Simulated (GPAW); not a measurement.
# SiSe (P-6m2) in GPAW: further runs

One crystal, SiSe, is run at these levels: BLYP+D3(op), BLYP+D3(BJ)+ATM; tasks: relaxation of cell and atoms.

Program: GPAW 26.7.0. These are calculated values, not measurements. Logs are shortened: lines on timing, memory, paths and dates and some standing lists are left out, and cuts for length are marked. The log counts tension as positive stress, the text compression.

## (1) Starting point

The structure is hexagonal, space group P-6m2 (No. 187). The conventional cell has a = 3.595 Å, b = 3.595 Å, c = 3.599 Å, α = 90.00°, β = 90.00°, γ = 120.00°. Si (site symmetry -6m2) has 6 Se at 2.75 Å as nearest neighbours. Around Se (site symmetry -6m2) lie 6 Si at 2.75 Å.

The cell was built by a generator and needn't be a form met in nature.

## (2) Relaxation of cell and atoms, BLYP+D3(op)

Input file run.py:

```python
from ase import Atoms
from ase.calculators.mixing import SumCalculator
from ase.filters import FrechetCellFilter
from ase.io import write
from ase.optimize import BFGS
from dftd3.ase import DFTD3
from gpaw import GPAW, PW, setup_paths

setup_paths.insert(0, '.')

atoms = Atoms(['Si', 'Se'],
              cell=[[3.5951980377, 0.0, 0.0],
                    [-1.7975990189, 3.1135328323, 0.0],
                    [0.0, 0.0, 3.59873]],
              scaled_positions=[[0.66667, 0.33333, 0.5],
                                [0.0000033333, -0.0000033333, 0.0]],
              pbc=True)

calc = GPAW(mode=PW(600),
            xc='BLYP',
            kpts={'size': (7, 7, 6), 'gamma': True},
            occupations={'name': 'fermi-dirac', 'width': 0.05},
            nbands=13,
            convergence={'density': 1e-05, 'forces': 0.0001},
            eigensolver='davidson',
            maxiter=150,
            txt='gpaw.txt')
atoms.calc = SumCalculator([calc, DFTD3(method='blyp', damping='d3op')])
opt = BFGS(FrechetCellFilter(atoms), trajectory='relax.traj', logfile='-')
done = opt.run(fmax=0.02, steps=60)
calc.write('gs.gpw')
write('result.traj', atoms)
print('Converged:', done)
print('Cell:', atoms.cell.cellpar().round(4))
print('Volume:', round(atoms.get_volume(), 4))
print(atoms.get_scaled_positions().round(5))
```

Potentials or basis: PAW data sets generated in the run's folder for this functional, pw.

The run is started by

```
$ gpaw-setup -f BLYP Se Si
$ OMP_NUM_THREADS=1 python run.py
```

gpaw.txt:

```text
__  _  _
 | _ |_)|_||  |
 |__||  | ||/\| - 26.7.0

Input parameters:
  mode=PW(ecut=600.0),
  convergence={'density': 1e-05, 'forces': 0.0001},
  eigensolver=Davidson(niter=2),
  kpts=MonkhorstPack(size=(7, 7, 6), gamma=True),
  maxiter=150,
  nbands=13,
  occupations=Occupations(name='fermi-dirac', width=0.05),
  xc=XC(name='BLYP')

Diagonalizing LCAO Hamiltonian
Converting LCAO to pw mode

            Si

       Se

Atoms  # Å, Bohr magnetons
|   | symbol |        x |         y |        z |    initial magnetic moments |
|---|--------|----------|-----------|----------|-----------------------------|
| 0 |     Si | 1.797617 |  1.037834 | 1.799365 | ( 0.0000,  0.0000,  0.0000) |
| 1 |     Se | 0.000018 | -0.000010 | 0.000000 | ( 0.0000,  0.0000,  0.0000) |

Unit cell  # Å
| periodic |         x |        y |        z |  lengths |     angles |
|----------|-----------|----------|----------|----------|------------|
|      yes |  3.595198 | 0.000000 | 0.000000 | 3.595198 |  90.000000 |
|      yes | -1.797599 | 3.113533 | 0.000000 | 3.595198 |  90.000000 |
|      yes |  0.000000 | 0.000000 | 3.598730 | 3.598730 | 120.000000 |

Number of symmetries: 4
Symmetry operations  # r_c * U_cc + t_c -> r_c
|   | kind |            matrix            |
|---|------|------------------------------|
| 0 |  E   |  1, 0, 0,  0, 1, 0,  0, 0, 1 |
| 1 |  σ   |  1, 0, 0,  0, 1, 0,  0, 0,-1 |
| 2 |  σ   |  0,-1, 0, -1, 0, 0,  0, 0, 1 |
| 3 |  C2  |  0,-1, 0, -1, 0, 0,  0, 0,-1 |
[... 133 lines left out ...]
SCF iterations
|iter     | |      energy | eigst |  dens |force |
|---------|-|-------------|-------|-------|------|
|iter:   1| |   -6.851010 | -0.29 |       |      |
|iter:   2| |   -6.844461 | -2.46 | -1.19 |      |
|iter:   3| |   -6.822659 | -2.93 | -1.23 |      |
|iter:   4| |   -6.825498 | -4.09 | -1.79 |      |
|iter:   5| |   -6.825877c| -4.80 | -2.27 |      |
|iter:   6| |   -6.825887c| -5.91 | -2.97 |      |
|iter:   7| |   -6.825887c| -7.04 | -3.76 |      |
|iter:   8| |   -6.825887c| -7.90c| -4.32 |      |
|iter:   9| |   -6.825887c| -8.82c| -5.18c|      |
|iter:  10| |   -6.825887c| -9.68c| -5.75c|-6.60c|
[... 212 lines left out ...]
SCF iterations
|iter     | |      energy | eigst |  dens |force |
|---------|-|-------------|-------|-------|------|
|iter:   1| |   -6.833041 |       |       |      |
|iter:   2| |   -6.832930 | -5.76 | -2.39 |      |
|iter:   3| |   -6.832468c| -4.72 | -2.43 |      |
|iter:   4| |   -6.832451c| -6.09 | -3.37 |      |
|iter:   5| |   -6.832452c| -6.57 | -3.75 |      |
|iter:   6| |   -6.832451c| -7.11 | -4.17 |      |
|iter:   7| |   -6.832451c| -8.50c| -4.96 |      |
|iter:   8| |   -6.832451c| -9.45c| -5.43c|      |
|iter:   9| |   -6.832451c|-10.35c| -6.36c|-6.74c|

Converged in 9 steps
Energy contributions relative to reference atoms: (reference = -74005.906870)

Energy contributions:
  Kinetic:          15.609005
  Coulomb:         -14.447710
  Zero:              0.004370
  External:          0.000000
  Xc:               -7.996043
  Entropy:          -0.004146
  Spinorbit:         0.000000
  ----------------------------
  Free energy:      -6.834524
  Extrapolated:     -6.832451
[... 24 lines left out ...]
Stress tensor  # eV/Ang^3
|         x |         y |         z |
|-----------|-----------|-----------|
| -0.037902 |  0.000000 |  0.000000 |
|  0.000000 | -0.037902 |  0.000000 |
|  0.000000 |  0.000000 | -0.031727 |

Forces  # eV/Ang
|        x |       y |       z |
|----------|---------|---------|
| -0.00000 | 0.00000 | 0.00000 |  # Si   0
| -0.00000 | 0.00000 | 0.00000 |  # Se   1

Interpolating wave functions to new cell

            Si
[... 432 lines left out ...]
No gap
No difference between direct/indirect transitions

Stress tensor  # eV/Ang^3
|         x |         y |        z |
|-----------|-----------|----------|
| -0.005603 | -0.000000 | 0.000000 |
| -0.000000 | -0.005603 | 0.000000 |
|  0.000000 |  0.000000 | 0.018647 |

Forces  # eV/Ang
|        x |        y |       z |
|----------|----------|---------|
| -0.00000 |  0.00000 | 0.00000 |  # Si   0
|  0.00000 | -0.00000 | 0.00000 |  # Se   1
[... 678 lines left out ...]
       Se

Atoms  # Å, Bohr magnetons
|   | symbol |        x |         y |        z |    initial magnetic moments |
|---|--------|----------|-----------|----------|-----------------------------|
| 0 |     Si | 1.877391 |  1.083890 | 1.865886 | ( 0.0000,  0.0000,  0.0000) |
| 1 |     Se | 0.000019 | -0.000011 | 0.000000 | ( 0.0000,  0.0000,  0.0000) |

Unit cell  # Å
| periodic |         x |         y |         z |  lengths |     angles |
|----------|-----------|-----------|-----------|----------|------------|
|      yes |  3.754745 | -0.000000 |  0.000000 | 3.754745 |  90.000000 |
|      yes | -1.877373 |  3.251705 | -0.000000 | 3.754745 |  90.000000 |
|      yes |  0.000000 | -0.000000 |  3.731771 | 3.731771 | 120.000012 |
[... 189 lines left out ...]
No gap
No difference between direct/indirect transitions

Stress tensor  # eV/Ang^3
|         x |         y |        z |
|-----------|-----------|----------|
| -0.007146 | -0.000000 | 0.000000 |
| -0.000000 | -0.007146 | 0.000000 |
|  0.000000 |  0.000000 | 0.013343 |

Forces  # eV/Ang
|        x |        y |       z |
|----------|----------|---------|
| -0.00000 |  0.00000 | 0.00000 |  # Si   0
|  0.00000 | -0.00000 | 0.00000 |  # Se   1
[... 5 lines left out ...]
       Se

Atoms  # Å, Bohr magnetons
|   | symbol |        x |         y |        z |    initial magnetic moments |
|---|--------|----------|-----------|----------|-----------------------------|
| 0 |     Si | 1.879321 |  1.085005 | 1.862513 | ( 0.0000,  0.0000,  0.0000) |
| 1 |     Se | 0.000019 | -0.000011 | 0.000000 | ( 0.0000,  0.0000,  0.0000) |

Unit cell  # Å
| periodic |         x |         y |         z |  lengths |     angles |
|----------|-----------|-----------|-----------|----------|------------|
|      yes |  3.758604 | -0.000000 |  0.000000 | 3.758604 |  90.000000 |
|      yes | -1.879303 |  3.255047 | -0.000000 | 3.758604 |  90.000000 |
|      yes |  0.000000 | -0.000000 |  3.725025 | 3.725025 | 120.000012 |
[... 142 lines left out ...]
SCF iterations
|iter     | |      energy | eigst |  dens |force |
|---------|-|-------------|-------|-------|------|
|iter:   1| |   -6.919081 |       |       |      |
|iter:   2| |   -6.919067 | -5.93 | -2.65 |      |
|iter:   3| |   -6.918965c| -5.31 | -2.67 |      |
|iter:   4| |   -6.918964c| -7.31 | -3.56 |      |
|iter:   5| |   -6.918963c| -8.01c| -3.94 |      |
|iter:   6| |   -6.918964c| -9.02c| -4.71 |      |
|iter:   7| |   -6.918963c| -9.80c| -5.01c|      |
|iter:   8| |   -6.918963c|-10.66c| -5.61c|-6.15c|

Converged in 8 steps
Energy contributions relative to reference atoms: (reference = -74005.906870)

Energy contributions:
  Kinetic:           9.786634
  Coulomb:         -10.222406
  Zero:              0.007959
  External:          0.000000
  Xc:               -6.487294
  Entropy:          -0.007713
  Spinorbit:         0.000000
  ----------------------------
  Free energy:      -6.922820
  Extrapolated:     -6.918963
[... 21 lines left out ...]
No gap
No difference between direct/indirect transitions

Stress tensor  # eV/Ang^3
|         x |         y |        z |
|-----------|-----------|----------|
| -0.006778 | -0.000000 | 0.000000 |
| -0.000000 | -0.006778 | 0.000000 |
|  0.000000 |  0.000000 | 0.011910 |

Forces  # eV/Ang
|        x |        y |       z |
|----------|----------|---------|
| -0.00000 |  0.00000 | 0.00000 |  # Si   0
|  0.00000 | -0.00000 | 0.00000 |  # Se   1
[... 5 lines left out ...]
       Se

Atoms  # Å, Bohr magnetons
|   | symbol |        x |         y |        z |    initial magnetic moments |
|---|--------|----------|-----------|----------|-----------------------------|
| 0 |     Si | 1.882510 |  1.086846 | 1.858870 | ( 0.0000,  0.0000,  0.0000) |
| 1 |     Se | 0.000019 | -0.000011 | 0.000000 | ( 0.0000,  0.0000,  0.0000) |

Unit cell  # Å
| periodic |         x |         y |         z |  lengths |     angles |
|----------|-----------|-----------|-----------|----------|------------|
|      yes |  3.764983 | -0.000000 |  0.000000 | 3.764983 |  90.000000 |
|      yes | -1.882492 |  3.260571 | -0.000000 | 3.764983 |  90.000000 |
|      yes |  0.000000 | -0.000000 |  3.717739 | 3.717739 | 120.000012 |
[... 190 lines left out ...]
No gap
No difference between direct/indirect transitions

Stress tensor  # eV/Ang^3
|         x |         y |        z |
|-----------|-----------|----------|
| -0.006087 | -0.000000 | 0.000000 |
| -0.000000 | -0.006087 | 0.000000 |
|  0.000000 |  0.000000 | 0.010463 |

Forces  # eV/Ang
|        x |        y |       z |
|----------|----------|---------|
| -0.00000 |  0.00000 | 0.00000 |  # Si   0
|  0.00000 | -0.00000 | 0.00000 |  # Se   1
[... 5 lines left out ...]
       Se

Atoms  # Å, Bohr magnetons
|   | symbol |        x |         y |        z |    initial magnetic moments |
|---|--------|----------|-----------|----------|-----------------------------|
| 0 |     Si | 1.883623 |  1.087489 | 1.858326 | ( 0.0000,  0.0000,  0.0000) |
| 1 |     Se | 0.000019 | -0.000011 | 0.000000 | ( 0.0000,  0.0000,  0.0000) |

Unit cell  # Å
| periodic |         x |         y |         z |  lengths |     angles |
|----------|-----------|-----------|-----------|----------|------------|
|      yes |  3.767209 | -0.000000 |  0.000000 | 3.767209 |  90.000000 |
|      yes | -1.883605 |  3.262499 | -0.000000 | 3.767209 |  90.000000 |
|      yes |  0.000000 | -0.000000 |  3.716652 | 3.716652 | 120.000011 |
[... 189 lines left out ...]
No gap
No difference between direct/indirect transitions

Stress tensor  # eV/Ang^3
|         x |         y |        z |
|-----------|-----------|----------|
| -0.005814 |  0.000000 | 0.000000 |
|  0.000000 | -0.005814 | 0.000000 |
| -0.000000 |  0.000000 | 0.010309 |

Forces  # eV/Ang
|        x |        y |       z |
|----------|----------|---------|
| -0.00000 |  0.00000 | 0.00000 |  # Si   0
|  0.00000 | -0.00000 | 0.00000 |  # Se   1

# Writing to gs.gpw (mode='')
```

It took 83 s on 1 thread of AMD EPYC 9R45 (Zen 5), shared host; peak memory 0.29 GiB.

Results:

```
Free energy                            : -8.3125 eV
Relaxed volume                         : 22.84 Å³/atom
Relaxed cell                           : a = 3.767 Å, b = 3.767 Å, c = 3.717 Å, α = 90.00°, β = 90.00°, γ = 120.00°
Space group after relaxing (to 0.05 Å) : P-6m2 (No. 187)
Energy gained by relaxing              : 83.1 meV/atom
Ionic steps                            : 11
Pressure after relaxing                : 0.1 GPa
Band gap on the k mesh                 : none (metal or under the smearing width)
Dispersion energy per atom             : -0.694 eV
```

The path:
```csv
step,energy change (eV),largest force (eV/Å),pressure (GPa),volume (Å³)
1,0.0000,0.0000,1.67,40.28
2,-0.0017,0.0000,1.49,40.47
3,-0.0148,0.0000,2.48,42.03
4,-0.1624,0.0000,-2.11,45.99
5,-0.1114,0.0000,11.12,44.07
6,-0.1653,0.0000,-0.61,45.68
7,-0.1656,0.0000,-0.13,45.60
8,-0.1658,0.0000,0.24,45.56
9,-0.1661,0.0000,0.38,45.57
10,-0.1662,0.0000,0.25,45.64
11,-0.1663,0.0000,0.07,45.68
```

Final structure:
```cif
data_structure
_symmetry_space_group_name_H-M 'P 1'
_symmetry_Int_Tables_number 1
_cell_length_a 3.7672
_cell_length_b 3.7672
_cell_length_c 3.7167
_cell_angle_alpha 90.000
_cell_angle_beta 90.000
_cell_angle_gamma 120.000
_cell_volume 45.68
loop_
_atom_site_label
_atom_site_type_symbol
_atom_site_fract_x
_atom_site_fract_y
_atom_site_fract_z
_atom_site_occupancy
Si1 Si 0.66667 0.33333 0.50000 1
Se1 Se 0.00000 0.00000 0.00000 1
```

Caveat: the real-space grid changes only in steps as the cell moves; pairwise dispersion overbinds metals, which lowers pressure and volume.

## (3) Relaxation of cell and atoms, BLYP+D3(BJ)+ATM

Edit run.py of step 2 so:

```diff
@@ -27,3 +27,3 @@
             txt='gpaw.txt')
-atoms.calc = SumCalculator([calc, DFTD3(method='blyp', damping='d3op')])
+atoms.calc = SumCalculator([calc, DFTD3(damping='d3bj', params_tweaks=dict(method='blyp', atm=True))])
 opt = BFGS(FrechetCellFilter(atoms), trajectory='relax.traj', logfile='-')
```

Potentials or basis: PAW data sets generated in the run's folder for this functional, pw.

The run is started by

```
$ gpaw-setup -f BLYP Se Si
$ OMP_NUM_THREADS=1 python run.py
```

Wall time 22 s (1 thread of AMD EPYC 9R45 (Zen 5), shared host); peak memory 0.23 GiB.

The run converged. Its results:

```
Free energy                            : -8.4203 eV
Relaxed volume                         : 20.20 Å³/atom
Relaxed cell                           : a = 3.603 Å, b = 3.603 Å, c = 3.593 Å, α = 90.00°, β = 90.00°, γ = 120.00°
Space group after relaxing (to 0.05 Å) : P-6m2 (No. 187)
Energy gained by relaxing              : 0.0 meV/atom
Ionic steps                            : 3
Pressure after relaxing                : 0.1 GPa
Band gap on the k mesh                 : none (metal or under the smearing width)
Dispersion energy per atom             : -0.794 eV
```

Final structure:
```
Si Se
1.0
     3.60337    0.00000    0.00000
    -1.80169    3.12061    0.00000
     0.00000    0.00000    3.59338
Si Se
1 1
Direct
  0.66667 0.33333 0.50000
  0.00000 0.00000 0.00000
```

Levels at points of the mesh, in eV from the Fermi level:
| k point | band 3 | band 4 | band 5 | band 6 | band 7 | band 8 |
| --- | --- | --- | --- | --- | --- | --- |
| (0.00, 0.00, 0.00) | -3.53 | -1.73 | -1.73 | 2.95 | 2.95 | 3.96 |
| (0.00, 0.00, 0.50) | -0.69 | -0.69 | 1.67 | 2.04 | 2.72 | 2.72 |

Caveat: the real-space grid changes only in steps as the cell moves; pairwise dispersion overbinds metals, which lowers pressure and volume.
